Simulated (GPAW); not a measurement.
GdO:

```
Gd O
1.0
     2.80181    0.00000    0.00000
     0.00000    2.80181    0.00000
     0.00000    0.00000    2.80181
Gd O
1 1
Direct
  0.00000 0.00000 0.00000
  0.50000 0.50000 0.50000
```

The cell comes from a database or a generator and needn't be the stable form of this composition.

Base run:

* Program: GPAW 26.7.0
* Functional: r2SCAN
* Potentials or basis: GPAW PAW data sets (gpaw-data 1.2.1)
* Cutoff: 600 eV
* Basis: pw
* k mesh: 7 × 7 × 7
* Occupations: gaussian, width 0.05 eV
* Spin: collinear spin, ferromagnetic start
* Starting moments: [7.0, 0.0] μB
* Fixed moment: 7 μB
* Hubbard terms: Gd f U = 7 eV

Its results: pressure 46.3 GPa; site moments Gd +6.93; O -0.04 μB.

Task: After a change of settings the same cell gave: pressure 45.5 GPa; site moments Gd +6.91; O -0.03 μB. Which change was it?
A. fixed moment from 7 μB to none; start of the occupation matrix from atoms to spherical
B. fixed moment from 7 μB to none; start of the occupation matrix from atoms to random
C. hubbard terms from Gd f U = 7 eV to Gd f U = 5 eV
D. fixed moment from 7 μB to none

Result: C.

Caveats: the cutoff is short for stress and forces, so pressures can be off by a GPa or more; one-centre terms of the f shell are cut off; the pressure on the cell as given is tens of GPa; the PAW data sets were made with another functional, which shifts forces and pressure a little; the total moment is fixed, so each spin has its own Fermi level; a cell with one magnetic atom can't hold antiferromagnetic order, which such compounds often take.

Cost: 8 timed runs behind this (inputs of 2 atoms) took 47 s to 21 min of wall time each (median 82 s), on one thread of various Intel Xeon processors. The hosts were shared, so the times are rough.
